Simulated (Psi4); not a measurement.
# CH2FNOSn (SMILES O=C=[N][SnH2][F]) at PBE0/def2-SVP (core potential, sweep point 1)

Aim: the vertical ionisation energy of CH2FNOSn at PBE0/def2-SVP (core potential, sweep point 1), from 2 runs. 

Program for the calculation: Psi4 1.11.

## Step 1: The molecule

CH2FNOSn: 7 atoms, total charge 0, spin state singlet. As SMILES, `O=C=[N][SnH2][F]`. The coordinates come from a PBE0-D4/def2-TZVP relaxation. This is one conformer, not always the lowest.

Bond lengths: O1–C2 1.165 Å, C2–N3 1.203 Å, N3–Sn4 2.002 Å, Sn4–F5 1.915 Å, Sn4–H6 1.690 Å, Sn4–H7 1.694 Å. Angles: O1–C2–N3 176.3°, C2–N3–Sn4 138.7°, N3–Sn4–F5 104.6°, N3–Sn4–H6 107.3°, N3–Sn4–H7 109.3°, F5–Sn4–H6 107.1°, F5–Sn4–H7 106.4°, H6–Sn4–H7 120.9°.

## Step 2: A single-point energy at PBE0/def2-SVP (core potential, sweep point 1)

job.dat reads:

```
memory 1600 mb

molecule molecule1 {
  O     -0.221700    -2.869300    -0.931600
  C     -0.121500    -1.906800    -0.283800
  N     -0.020900    -0.958200     0.449400
  Sn     0.157400     1.031600     0.318500
  F     -0.877100     1.510000    -1.220100
  H     -0.618600     1.696100     1.665200
  H      1.763800     1.428500    -0.043200
  units angstrom
  symmetry c1
}

set {
  puream               true
  scf_type             pk
  dft_radial_points    99
  dft_spherical_points 590
}

energy_value = energy("pbe0/def2-SVP")
```

The run is started by

```sh
psi4 -n 1 job.dat job.out
```

job.out:

```text
[...]
    !!!  WARNING: ECP capability is in beta. Please check occupations closely.  !!!
[...]
  Running in c1 symmetry.
[...]
  Nuclear repulsion =  244.264027025863868
[...]
  Multiplicity = 1
[...]
  Nalpha       = 27
  Nbeta        = 27
[...]
    Number of basis functions: 92
[...]
   @RKS iter   1:  -482.70436033883345   -1.58705e+00   8.88950e-03 DIIS/ADIIS
[...]
   @RKS iter   9:  -482.96858028391256   -8.59480e-08   6.20703e-07 DIIS
[...]
    Orbital Energies [Eh]
    ---------------------
    Doubly Occupied:
       1A    -24.728990     2A    -19.254654     3A    -14.409764
       4A    -10.369389     5A     -5.200487     6A     -3.535892
       7A     -3.534213     8A     -3.531081     9A     -1.166718
      10A     -1.123862    11A     -1.105899    12A     -1.098831
      13A     -1.097208    14A     -1.095893    15A     -1.068791
      16A     -0.942488    17A     -0.603520    18A     -0.518908
      19A     -0.481328    20A     -0.480024    21A     -0.470241
      22A     -0.419659    23A     -0.418169    24A     -0.392289
      25A     -0.367750    26A     -0.323202    27A     -0.312947
[...]
  @RKS Final Energy:  -482.96858028391256
   => Energetics <=
    Nuclear Repulsion Energy =            244.2640270258638679
    One-Electron Energy =               -1231.4942991943548805
    Two-Electron Energy =                 542.2307016277652565
    DFT Exchange-Correlation Energy =     -37.9690097431868381
    Empirical Dispersion Energy =           0.0000000000000000
    VV10 Nonlocal Energy =                  0.0000000000000000
    Total Energy =                       -482.9685802839125586
[...]
 Multipole Moments:
 ------------------------------------------------------------------------------------
     Multipole            Electronic (a.u.)      Nuclear  (a.u.)        Total (a.u.)
 ------------------------------------------------------------------------------------
 L = 1.  Multiply by 2.5417464519 to convert [e a0] to [Debye]
 Dipole X            :         10.8199743          -10.1364925            0.6834818
 Dipole Y            :         45.0546051          -44.1110157            0.9435894
 Dipole Z            :         19.3089792          -18.3843947            0.9245844
 Magnitude           :                                                    1.4874020
[...]
```

Wall time 19 s (1 thread of Intel Xeon Platinum 8259CL at 2.50GHz (Skylake/Cascade Lake), shared host); peak memory 0.74 GiB.

## Step 3: The doublet cation

job.dat reads:

```
memory 1600 MB

molecule {
  1 2
  O     -0.221700    -2.869300    -0.931600
  C     -0.121500    -1.906800    -0.283800
  N     -0.020900    -0.958200     0.449400
  Sn     0.157400     1.031600     0.318500
  F     -0.877100     1.510000    -1.220100
  H     -0.618600     1.696100     1.665200
  H      1.763800     1.428500    -0.043200
  symmetry c1
}

set globals {
  basis                def2-SVP
  reference            uks
  puream               true
  scf_type             pk
  dft_radial_points    99
  dft_spherical_points 590
  maxiter              100
}

energy('pbe0')
```

The run is started by

```sh
psi4 job.dat job.out -n 1
```

job.out:

```text
[...]
    !!!  WARNING: ECP capability is in beta. Please check occupations closely.  !!!
[...]
  Running in c1 symmetry.
[...]
  Nuclear repulsion =  244.264027025863868
[...]
  Multiplicity = 2
[...]
  Nalpha       = 27
  Nbeta        = 26
[...]
    Number of basis functions: 92
[...]
   @UKS iter   1:  -482.29969051393670   -1.18238e+00   8.32559e-03 ADIIS/DIIS
[...]
   @UKS iter  15:  -482.57230212295008   -3.92200e-07   7.63868e-07 DIIS
[...]
   @S^2 Observed:                7.689737803E-01
[...]
    Orbital Energies [Eh]
    ---------------------
    Alpha Occupied:
       1A    -24.918928     2A    -19.562213     3A    -14.721031
       4A    -10.643013     5A     -5.413240     6A     -3.750051
       7A     -3.745628     8A     -3.743435     9A     -1.414039
      10A     -1.363051    11A     -1.324294    12A     -1.312731
      13A     -1.310030    14A     -1.306886    15A     -1.271895
      16A     -1.241665    17A     -0.854988    18A     -0.789850
      19A     -0.772550    20A     -0.750028    21A     -0.702295
      22A     -0.645023    23A     -0.619408    24A     -0.605482
      25A     -0.595630    26A     -0.577235    27A     -0.559850
    Alpha Virtual:
[...]
  @UKS Final Energy:  -482.57230212295008
   => Energetics <=
    Nuclear Repulsion Energy =            244.2640270258638679
    One-Electron Energy =               -1218.8152704723506758
    Two-Electron Energy =                 529.6589576259281102
    DFT Exchange-Correlation Energy =     -37.6800163023915076
    Empirical Dispersion Energy =           0.0000000000000000
    VV10 Nonlocal Energy =                  0.0000000000000000
    Total Energy =                       -482.5723021229501342
[...]
 Multipole Moments:
 ------------------------------------------------------------------------------------
     Multipole            Electronic (a.u.)      Nuclear  (a.u.)        Total (a.u.)
 ------------------------------------------------------------------------------------
 L = 1.  Multiply by 2.5417464519 to convert [e a0] to [Debye]
 Dipole X            :         10.9185081          -10.1364925            0.7820156
 Dipole Y            :         43.1238113          -44.1110157           -0.9872043
 Dipole Z            :         19.2611212          -18.3843947            0.8767264
 Magnitude           :                                                    1.5345260
[...]
```

Wall time 38 s (1 thread of Intel Xeon Platinum 8259CL at 2.50GHz (Skylake/Cascade Lake), shared host); peak memory 0.74 GiB.

## Step 4: Outcome

At PBE0/def2-SVP (core potential, sweep point 1):

| quantity | value |
| --- | --- |
| singlet CH2FNOSn: total energy | -482.96858 Eh |
| singlet CH2FNOSn: dipole moment | 3.78 D |
| singlet CH2FNOSn: HOMO energy | -8.52 eV |
| singlet CH2FNOSn: LUMO energy | -0.76 eV |
| singlet CH2FNOSn: HOMO–LUMO gap | 7.76 eV |
| doublet cation: total energy | -482.57230 Eh |
| doublet cation: HOMO energy (highest over α and β) | -14.99 eV |
| doublet cation: LUMO energy (lowest over α and β) | -12.98 eV |
| doublet cation: ⟨S²⟩ | 0.769 |
| vertical ionisation energy (to the doublet cation) | 10.783 eV |

What this shows: The vertical ionisation energy comes to 10.78 eV (249 kcal/mol). −ε(HOMO) before ionisation, 8.52 eV, is 2.27 eV below this ionisation energy.
